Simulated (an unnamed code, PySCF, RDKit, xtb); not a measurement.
**Isomers of InSi2NH8, a sample narrowed down**

Which of a sample of isomers of InSi2NH8 is the most stable in the gas at 298.15 K, and what are its properties? The sample is small against all isomers, and the most stable one of this formula need not be in it.

The funnel: GFN2-xTB relaxations, single points with a density functional, relaxations at PBE0-D4/def2-SVP, harmonic vibrations (at GFN2-xTB), and a last energy at a higher level. All values are calculated.

## (1) Candidates

Isomers were drawn by moving bonds and hydrogen atoms under normal valences; this is a sample, not all of them. O–O, O–halogen and N–halogen bonds and N–N–N chains are not drawn. That gives 8 candidates.

| label | SMILES | spin |
| --- | --- | --- |
| c019 | [SiH3][NH][InH][SiH3] | singlet |
| c161 | [SiH3]N[SiH2][InH2] | singlet |
| c240 | N[Si@H]([SiH3])[InH2] | singlet |
| c399 | [SiH3][N]([SiH3])[InH2] | singlet |
| c492 | [SiH3][SiH2][NH][InH2] | singlet |
| c825 | N[SiH2][InH][SiH3] | singlet |
| c832 | [NH2][In]([SiH3])[SiH3] | singlet |
| c859 | N[SiH2][SiH2][InH2] | singlet |

Candidates are built by distance geometry, with a force field where one applies, in up to four conformers (letters a to d).

## (2) Search with GFN2-xTB

All 29 starts are relaxed the same way. One of them, c240a (drawn by moving bonds, embedded by distance geometry), in full:

start.xyz reads:

```xyz
12
c240a
In     1.666769    -0.608986    -0.357376
N     -1.855354     0.682537     0.661925
Si    -0.202267     1.248320     0.209802
Si    -0.183514     2.490561    -1.639175
H     -2.624212     1.169890     0.192641
H     -1.940185    -0.313444     0.677998
H      0.564304     1.824278     1.293639
H     -1.499755     2.757718    -2.167026
H      0.490886     3.804831    -1.469407
H      0.604026     1.775396    -2.648759
H      3.338819    -0.272310    -1.043388
H      0.729919    -1.663744    -1.621528
```

Launch:

```console
xtb start.xyz --gfn 2 --opt
```

Standard output (excerpt; [...] marks lines left out):

```text
* xtb version 6.7.1
[...]
          :  # basis functions                  42          :
[...]
          :  # electrons                        24          :
[...]
          :  Hamiltonian                  GFN2-xTB          :
[...]
          :  net charge                          0          :
          :  unpaired electrons                  0          :
[...]
   *** convergence criteria satisfied after 15 iterations ***
[...]
   *** GEOMETRY OPTIMIZATION CONVERGED AFTER 36 ITERATIONS ***
[...]
   *** convergence criteria satisfied after 3 iterations ***
[...]
         ::                     SUMMARY                     ::
         :::::::::::::::::::::::::::::::::::::::::::::::::::::
         :: total energy             -11.641392720682 Eh    ::
         :: gradient norm              0.000351012367 Eh/a0 ::
         :: HOMO-LUMO gap              3.005103102926 eV    ::
         ::.................................................::
         :: SCC energy               -11.739511492971 Eh    ::
         :: -> isotropic ES            0.039342520845 Eh    ::
         :: -> anisotropic ES          0.003219759425 Eh    ::
         :: -> anisotropic XC          0.004754304020 Eh    ::
         :: -> dispersion             -0.008223286730 Eh    ::
         :: repulsion energy           0.098118772289 Eh    ::
         :: add. restraining           0.000000000000 Eh    ::
         :: total charge               0.000000000000 e     ::
         :::::::::::::::::::::::::::::::::::::::::::::::::::::
[...]
        12        2.0000           -0.3485024              -9.4832 (HOMO)
        13                         -0.2380668              -6.4781 (LUMO)
[...]
     #   Z          covCN         q      C6AA      α(0)
     1  49          2.663     0.083   279.946    31.635
     2   7          2.541    -0.408    30.623     8.218
     3  14          3.578     0.392   101.176    19.341
     4  14          3.680     0.374   100.441    19.201
     5   1          0.861     0.150     1.402     1.855
     6   1          0.861     0.159     1.342     1.814
     7   1          0.913    -0.085     5.056     3.517
     8   1          0.917    -0.101     5.618     3.707
     9   1          0.918    -0.104     5.712     3.738
    10   1          0.915    -0.116     6.147     3.878
    11   1          0.875    -0.167     8.627     4.599
    12   1          0.872    -0.178     9.357     4.790
[...]
     #   Z sym  total        # sym  WBO       # sym  WBO       # sym  WBO
 ---------------------------------------------------------------------------
     1  49      2.388 --    12      0.723    11      0.723     3      0.654
     2   7      3.202 --     3      1.128     5      0.964     6      0.955
     3  14      3.758 --     2      1.128     7      0.830     4      0.758
                             1      0.654    11      0.145    12      0.141
     4  14      3.642 --     9      0.898     8      0.898    10      0.872
                             3      0.758
     5   1      0.975 --     2      0.964
     6   1      0.975 --     2      0.955
     7   1      0.993 --     3      0.830
     8   1      0.988 --     4      0.898
     9   1      0.988 --     4      0.898
    10   1      0.987 --     4      0.872
    11   1      0.968 --     1      0.723     3      0.145
[...]
molecular dipole:
                 x           y           z       tot (Debye)
 q only:       -1.305       1.496       0.221
   full:       -1.385       1.279       0.211       4.822
molecular quadrupole (traceless):
[...]
          | TOTAL ENERGY              -11.641392720682 Eh   |
          | GRADIENT NORM               0.000351012367 Eh/α |
          | HOMO-LUMO GAP               3.005103102926 eV   |
           -------------------------------------------------
[...]
```

## (3) Distinct minima at GFN2-xTB

29 of the 29 relaxations converged; 11 ended on a minimum already found. 18 distinct structures remain:

| label | start | SMILES after | spin | energy (kcal/mol) |
| --- | --- | --- | --- | --- |
| c161b | drawn | [SiH3]N[SiH2][InH2] | singlet | 0.0 |
| c161d | drawn | [SiH3]N[SiH2][InH2] | singlet | 0.0 |
| c399b | drawn | [SiH3][N]([SiH3])[InH2] | singlet | 1.8 |
| c161c | drawn | [SiH3]N[SiH2][InH2] | singlet | 2.0 |
| c019b | drawn | [SiH3][NH][InH][SiH3] | singlet | 7.8 |
| c019c | drawn | [SiH3][NH][InH][SiH3] | singlet | 9.2 |
| c019a | drawn | [SiH3][NH][InH][SiH3] | singlet | 11.2 |
| c825c | drawn | N[SiH2][InH][SiH3] | singlet | 16.9 |
| c825b | drawn | N[SiH2][InH][SiH3] | singlet | 18.9 |
| c825a | drawn | N[SiH2][InH][SiH3] | singlet | 19.2 |
| c832b | drawn | [NH2][In]([SiH3])[SiH3] | singlet | 21.3 |
| c492c | drawn | [SiH3][SiH2][NH][InH2] | singlet | 25.8 |
| c492a | drawn | [SiH3][SiH2][NH][InH2] | singlet | 25.8 |
| c859c | drawn | N[SiH2][SiH2][InH2] | singlet | 28.8 |
| c492d | drawn | [SiH3][SiH2][NH][InH2] | singlet | 29.4 |
| c859b | drawn | N[SiH2][SiH2][InH2] | singlet | 30.1 |
| c240a | drawn | N[Si@H]([SiH3])[InH2] | singlet | 30.6 |
| c240b | drawn | N[Si@H]([SiH3])[InH2] | singlet | 30.8 |

## (4) Second filter: single points

A choice of the minima (the low ones first, few conformers of a pattern, up to a cap) and the lowest that fell apart get a single point at r2SCAN-D4/def2-SVP on the tight-binding geometry, and one at HF/STO-3G for comparison. The lowest singlets are also tried as triplets at the same geometry (label ending in t). Within 30 kcal/mol but not screened, among others: c161c, c019a, c825a, c859c, c492d. The first, c399b:

input.yaml reads:

```yaml
crystal:
  periodic: [false, false, false]
  atoms:
    - {symbol: In, position_ang: [1.558869, 1.730046, 0.406602]}
    - {symbol: N, position_ang: [-0.089382, 1.078062, -0.648982]}
    - {symbol: Si, position_ang: [-0.725267, -0.482961, -0.274511]}
    - {symbol: Si, position_ang: [-0.739792, 2.121902, -1.860783]}
    - {symbol: H, position_ang: [-2.127938, -0.357259, 0.148029]}
    - {symbol: H, position_ang: [0.103160, -1.023354, 0.826380]}
    - {symbol: H, position_ang: [-0.639480, -1.351439, -1.457878]}
    - {symbol: H, position_ang: [-2.131565, 2.460840, -1.527328]}
    - {symbol: H, position_ang: [0.103052, 3.338572, -1.866475]}
    - {symbol: H, position_ang: [-0.690804, 1.453730, -3.169703]}
    - {symbol: H, position_ang: [2.212638, 0.683581, 1.606696]}
    - {symbol: H, position_ang: [2.191888, 3.285853, 0.031342]}
basis:
  gaussian:
    orbitals: def2-SVP
hamiltonian:
  xc: r2scan
  dispersion: d4
scf:
  lower_state_search: "off"
output:
  orbitals: {seedname: orbitals}
```

Launch:

```console
dft run input.yaml --threads 2 --pin off --max-ram 5220MiB --events-out events.jsonl --progress --plain --runs-dir runs
```

Standard output (excerpt; [...] marks lines left out):

```text
Warning: RAYON_NUM_THREADS=2 ignored (pool sized by the plan → 2); use --threads N
Functional definition: r2SCAN
  name "r2SCAN"
[...]
1344 factors; their error is unknown
[...]
mean field -22542.97577022 eV, -828.4390793778 hartree, gradient 8.2e-6 eV, S^2 0.000000; 0 other end points of the search recorded, 0 dependent functions left out
reference -22542.97578599 eV, -828.4390799573 hartree; 32, 32 occupied and 84, 84 virtual orbitals, 1344 factors
Total energy: -22543.05403929 eV, -828.4419557132 hartree
Checks for a lower state left out: stability, starts, cluster_reference, orbital_swaps, neighbouring_geometries, increment
```

Run time: 4.5 s. Hardware: 2 threads of Arm Neoverse V1, shared host; peak memory 0.15 GiB.

Relative energies in kcal/mol, each column from its lowest structure that stays in one piece:

| label | SMILES | spin | GFN2-xTB | HF/STO-3G | r2SCAN-D4/def2-SVP |
| --- | --- | --- | --- | --- | --- |
| c399b | [SiH3][N]([SiH3])[InH2] | singlet | 1.8 | 2.1 | 0.0 |
| c019b | [SiH3][NH][InH][SiH3] | singlet | 7.8 | 2.0 | 2.7 |
| c019c | [SiH3][NH][InH][SiH3] | singlet | 9.2 | 0.5 | 3.2 |
| c161d | [SiH3]N[SiH2][InH2] | singlet | 0.0 | 13.5 | 3.9 |
| c161b | [SiH3]N[SiH2][InH2] | singlet | 0.0 | 13.6 | 4.0 |
| c832b | [NH2][In]([SiH3])[SiH3] | singlet | 21.3 | 0.0 | 7.7 |
| c825c | N[SiH2][InH][SiH3] | singlet | 16.9 | 22.0 | 9.5 |
| c825b | N[SiH2][InH][SiH3] | singlet | 18.9 | 20.7 | 10.7 |
| c492c | [SiH3][SiH2][NH][InH2] | singlet | 25.8 | 10.3 | 15.7 |
| c492a | [SiH3][SiH2][NH][InH2] | singlet | 25.8 | 11.1 | 16.0 |
| c019bt | [SiH3][NH][InH][SiH3] | triplet | – | – | 89.4 |
| c399bt | [SiH3][N]([SiH3])[InH2] | triplet | – | – | 97.4 |

## (5) Refinement at PBE0-D4/def2-SVP

4 candidates are relaxed at PBE0-D4/def2-SVP (chosen among the lowest in one piece). The first, c399b:

Edit input.yaml of step 4 so:

```diff
@@ -16,10 +16,5 @@
 basis:
-  gaussian:
-    orbitals: def2-SVP
-hamiltonian:
-  xc: r2scan
-  dispersion: d4
-scf:
-  lower_state_search: "off"
-output:
-  orbitals: {seedname: orbitals}
+  gaussian: {orbitals: def2-SVP}
+hamiltonian: {xc: {name: PBE0}, dispersion: d4}
+scf: {lower_state_search: off}
+relax: {f_tol: 0.006}
```

Launch:

```console
dft run input.yaml --threads 2 --pin off --max-ram 5220MiB --events-out events.jsonl --progress --plain --runs-dir runs
```

Standard output (excerpt; [...] marks lines left out):

```text
Warning: RAYON_NUM_THREADS=2 ignored (pool sized by the plan → 2); use --threads N
[...]
Functional definition: PBE0
  name "PBE0"
[...]
1307 factors; integrals over basis functions are off by at most 5.6e-4 eV
[...]
mean field -22534.76671782 eV, -828.1374022663 hartree, gradient 6.7e-7 eV, S^2 0.000000; 0 other end points of the search recorded, 0 dependent functions left out
[...]
reference -22534.76675719 eV, -828.1374037132 hartree; 32, 32 occupied and 84, 84 virtual orbitals, 1307 factors
relax step   1: F+E_penalty+E_count = -22535.04756352 eV  Δ(F+E_penalty+E_count) = +0.000e0 eV  max|allowed force component| = 5.649e-1 eV/Å  Δτ_max = 0.0000 Å  (15 SCF iters, accepted)
[...]
relax step   5: F+E_penalty+E_count = -22535.16049114 eV  Δ(F+E_penalty+E_count) = -6.782e-4 eV  max|allowed force component| = 2.335e-2 eV/Å  Δτ_max = 0.0181 Å  (19 SCF iters, accepted)
[...]
Atom 3 at    -0.721386     2.115635    -1.841859 Å, force     0.000192    -0.003386     0.001874 eV/Å
Atom 4 at    -2.143573    -0.358143     0.144802 Å, force    -0.001002    -0.000790     0.000971 eV/Å
Atom 5 at     0.059434    -1.116846     0.834047 Å, force     0.000928     0.000361     0.000089 eV/Å
Atom 6 at    -0.662401    -1.359163    -1.472643 Å, force    -0.000346    -0.001232    -0.000713 eV/Å
Atom 7 at    -2.150587     2.450518    -1.537022 Å, force    -0.001217     0.000765    -0.000381 eV/Å
Atom 8 at     0.052620     3.391821    -1.939504 Å, force     0.000621     0.000119     0.000673 eV/Å
Atom 9 at    -0.703698     1.446964    -3.183653 Å, force     0.000041     0.000241    -0.001507 eV/Å
Atom 10 at     2.196166     0.637836     1.630907 Å, force     0.000303     0.000236     0.000460 eV/Å
Atom 11 at     2.180985     3.324218    -0.004569 Å, force     0.000513     0.000181     0.000260 eV/Å
Dipole moment:     0.297628     0.118507     0.191925 e Å
Checks for a lower state left out: stability, starts, cluster_reference, orbital_swaps, neighbouring_geometries, increment
```

Wall time 21 s (2 threads of Arm Neoverse V1, shared host); peak memory 0.26 GiB.

Energy change by step (eV): 0.0000, -0.1022, -0.1084, -0.1122, -0.1129, -0.1130.

After the run. Bond lengths: In1–N2 2.077 Å, N2–Si3 1.746 Å, N2–Si4 1.746 Å, Si3–H5 1.499 Å, Si3–H6 1.496 Å, Si3–H7 1.499 Å, Si4–H8 1.499 Å, Si4–H9 1.496 Å, Si4–H10 1.499 Å, In1–H11 1.716 Å, In1–H12 1.716 Å. Some angles: In1–N2–Si3 120.1°, In1–N2–Si4 120.1°, Si3–N2–Si4 119.7°, N2–In1–H11 113.6°, N2–In1–H12 113.6°, N2–Si3–H5 111.7°, N2–Si3–H6 109.3°, N2–Si3–H7 111.8°, N2–Si4–H8 111.8°, N2–Si4–H9 109.3°.

## (6) Ranking at PBE0-D4/def2-SVP

| label | spin | r2SCAN-D4/def2-SVP (kcal/mol) | PBE0-D4/def2-SVP, relaxed (kcal/mol) | time |
| --- | --- | --- | --- | --- |
| c161d | singlet | 3.9 | 0.0 | 66 s |
| c399b | singlet | 0.0 | 0.7 | 21 s |
| c019b | singlet | 2.7 | 2.7 | 57 s |
| c019c | singlet | 3.2 | 3.4 | 94 s |

c161d: Bond lengths: N2–Si3 1.725 Å, In1–Si4 2.593 Å, N2–Si4 1.765 Å, Si3–H5 1.494 Å, Si3–H6 1.495 Å, Si3–H7 1.517 Å, N2–H8 1.018 Å, Si4–H9 1.502 Å, Si4–H10 1.501 Å, In1–H11 1.736 Å, In1–H12 1.736 Å. Some angles: Si3–N2–Si4 125.7°, In1–Si4–N2 102.0°, N2–Si3–H5 113.6°, N2–Si3–H6 115.3°, N2–Si3–H7 105.6°, Si3–N2–H8 117.0°, Si4–N2–H8 117.2°, In1–Si4–H9 114.7°, In1–Si4–H10 115.0°, N2–Si4–H9 110.5°.

c399b: Bond lengths: In1–N2 2.077 Å, N2–Si3 1.746 Å, N2–Si4 1.746 Å, Si3–H5 1.499 Å, Si3–H6 1.496 Å, Si3–H7 1.499 Å, Si4–H8 1.499 Å, Si4–H9 1.496 Å, Si4–H10 1.499 Å, In1–H11 1.716 Å, In1–H12 1.716 Å. Some angles: In1–N2–Si3 120.1°, In1–N2–Si4 120.1°, Si3–N2–Si4 119.7°, N2–In1–H11 113.6°, N2–In1–H12 113.6°, N2–Si3–H5 111.7°, N2–Si3–H6 109.3°, N2–Si3–H7 111.8°, N2–Si4–H8 111.8°, N2–Si4–H9 109.3°.

c019b: Bond lengths: In1–N2 2.053 Å, N2–Si3 1.730 Å, In1–Si4 2.571 Å, Si3–H5 1.498 Å, Si3–H6 1.501 Å, Si3–H7 1.501 Å, N2–H8 1.018 Å, In1–H9 1.727 Å, Si4–H10 1.496 Å, Si4–H11 1.496 Å, Si4–H12 1.496 Å. Some angles: In1–N2–Si3 127.2°, N2–In1–Si4 113.5°, In1–N2–H8 116.1°, Si3–N2–H8 116.7°, N2–In1–H9 113.0°, Si4–In1–H9 133.5°, N2–Si3–H5 107.0°, N2–Si3–H6 113.5°, N2–Si3–H7 113.5°, In1–Si4–H10 111.4°.

c019c: Bond lengths: In1–N2 2.051 Å, N2–Si3 1.733 Å, In1–Si4 2.573 Å, Si3–H5 1.501 Å, Si3–H6 1.495 Å, Si3–H7 1.501 Å, N2–H8 1.018 Å, In1–H9 1.724 Å, Si4–H10 1.497 Å, Si4–H11 1.496 Å, Si4–H12 1.497 Å. Some angles: In1–N2–Si3 128.7°, N2–In1–Si4 114.9°, In1–N2–H8 115.3°, Si3–N2–H8 116.1°, N2–In1–H9 113.4°, Si4–In1–H9 131.7°, N2–Si3–H5 113.1°, N2–Si3–H6 107.5°, N2–Si3–H7 113.1°, In1–Si4–H10 110.7°.

## (7) Harmonic analysis of the finalists

The lowest few in one piece go on as finalists. In this search the thermal terms come from GFN2-xTB at its own nearest minimum. The first, c399b:

start.xyz reads:

```xyz
12
c399b
In     1.640587     1.763129     0.460344
N     -0.015667     1.104646    -0.605962
Si    -0.707101    -0.463042    -0.271501
Si    -0.721386     2.115635    -1.841859
H     -2.143573    -0.358143     0.144802
H      0.059434    -1.116846     0.834047
H     -0.662401    -1.359163    -1.472643
H     -2.150587     2.450518    -1.537022
H      0.052620     3.391821    -1.939504
H     -0.703698     1.446964    -3.183653
H      2.196166     0.637836     1.630907
H      2.180985     3.324218    -0.004569
```

Launch:

```console
xtb start.xyz --gfn 2 --ohess tight
```

Standard output (excerpt; [...] marks lines left out):

```text
* xtb version 6.7.1
[...]
          :  # basis functions                  42          :
[...]
          :  # electrons                        24          :
[...]
          :  Hamiltonian                  GFN2-xTB          :
[...]
          :  net charge                          0          :
          :  unpaired electrons                  0          :
[...]
   *** convergence criteria satisfied after 13 iterations ***
[...]
   *** GEOMETRY OPTIMIZATION CONVERGED AFTER 8 ITERATIONS ***
[...]
   *** convergence criteria satisfied after 3 iterations ***
[...]
         ::                     SUMMARY                     ::
         :::::::::::::::::::::::::::::::::::::::::::::::::::::
         :: total energy             -11.687266057494 Eh    ::
         :: gradient norm              0.000078904768 Eh/a0 ::
         :: HOMO-LUMO gap              2.884449516017 eV    ::
         ::.................................................::
         :: SCC energy               -11.779268592425 Eh    ::
         :: -> isotropic ES            0.049048623103 Eh    ::
         :: -> anisotropic ES          0.008723012454 Eh    ::
         :: -> anisotropic XC          0.002976731099 Eh    ::
         :: -> dispersion             -0.009617016731 Eh    ::
         :: repulsion energy           0.092002534931 Eh    ::
         :: add. restraining           0.000000000000 Eh    ::
         :: total charge              -0.000000000000 e     ::
         :::::::::::::::::::::::::::::::::::::::::::::::::::::
[...]
        12        2.0000           -0.3641292              -9.9085 (HOMO)
        13                         -0.2581276              -7.0240 (LUMO)
[...]
molecular dipole:
                 x           y           z       tot (Debye)
 q only:       -0.080      -0.032      -0.052
   full:        0.149       0.058       0.094       0.472
molecular quadrupole (traceless):
[...]
          | TOTAL ENERGY              -11.687266057494 Eh   |
          | TOTAL ENTHALPY            -11.615368615632 Eh   |
          | TOTAL FREE ENERGY         -11.660866272277 Eh   |
          | GRADIENT NORM               0.000078904011 Eh/α |
[...]
```

## (8) Thermal terms of the finalists

As xtb prints them, at 298.15 K, with its own treatment of low modes:

| label | SMILES | spin | lowest mode (cm⁻¹) | zero-point (kcal/mol) | G − E (kcal/mol) |
| --- | --- | --- | --- | --- | --- |
| c161d | [SiH3]N[SiH2][InH2] | singlet | 33 | 39.8 | 17.4 |
| c399b | [SiH3][N]([SiH3])[InH2] | singlet | 36 | 38.4 | 16.6 |
| c019b | [SiH3][NH][InH][SiH3] | singlet | 31 | 40.3 | 17.4 |
| c019c | [SiH3][NH][InH][SiH3] | singlet | 17 | 40.1 | 17.0 |

## (9) Last filter: a higher level

Each finalist gets a single point at CCSD(T)/def2-SVP + MP2/def2-TZVPP - MP2/def2-SVP.

c161d, CCSD(T)/def2-SVP:

input.yaml reads:

```yaml
crystal:
  periodic: [false, false, false]
  atoms:
    - {symbol: In, position_ang: [-1.509923, -0.534283, 1.501265]}
    - {symbol: "N", position_ang: [1.320827, 1.229375, 0.714050]}
    - {symbol: Si, position_ang: [0.077035, 2.338592, 0.268718]}
    - {symbol: Si, position_ang: [1.075107, -0.330984, 1.502278]}
    - {symbol: H, position_ang: [0.135140, 2.760933, -1.163530]}
    - {symbol: H, position_ang: [-0.015606, 3.568929, 1.113625]}
    - {symbol: H, position_ang: [-1.227000, 1.589247, 0.463619]}
    - {symbol: H, position_ang: [2.282061, 1.522532, 0.551934]}
    - {symbol: H, position_ang: [1.703300, -0.336154, 2.866387]}
    - {symbol: H, position_ang: [1.795577, -1.399056, 0.732239]}
    - {symbol: H, position_ang: [-2.329617, -1.269647, 0.159482]}
    - {symbol: H, position_ang: [-2.443398, 0.029630, 2.851840]}
basis:
  gaussian:
    orbitals: def2-SVP
magnetization:
  spin_polarized: false
  initial_magnetization: 0
correlation:
  method: ccsd_t
  frozen_orbitals: {H: 0, In: 4, "N": 1, Si: 5}
```

Launch:

```console
dft run input.yaml --threads 2 --pin off --max-ram 5220MiB --events-out events.jsonl --progress --plain --runs-dir runs
```

Standard output (excerpt; [...] marks lines left out):

```text
Warning: RAYON_NUM_THREADS=2 ignored (pool sized by the plan → 2); use --threads N
Functional definition: HF
  name "HF"
[...]
1225 factors; integrals over basis functions are off by at most 1.1e-3 eV
[...]
mean field -22475.67714717 eV, -825.9659005974 hartree, gradient 2.8e-6 eV, S^2 0.000000; 0 other end points of the search recorded, 0 dependent functions left out
15 core orbitals not correlated: weight in the atoms' cores, before any rotation towards them, 1.000 or more for the frozen orbitals, at most 0.000 for the correlated occupied ones
reference -22475.67714717 eV, -825.9659005974 hartree; 17, 17 occupied and 84, 84 virtual orbitals, 1225 factors
second order -12.64402534 eV of doubles, -0.00000000 eV of singles
cycle   1  -13.81755760 eV  change    -1.2e0 eV  update   1.0e-1
[...]
cycle   8  -14.42757014 eV  change   -9.8e-6 eV  update   4.0e-5
perturbative correction -0.40212300 eV, -0.0147777476 hartree
Total energy: -22490.50684031 eV, -826.5108817683 hartree
```

It took 19 s on 2 threads of Arm Neoverse V1, shared host; peak memory 0.59 GiB.

[end of part 1 of 2]
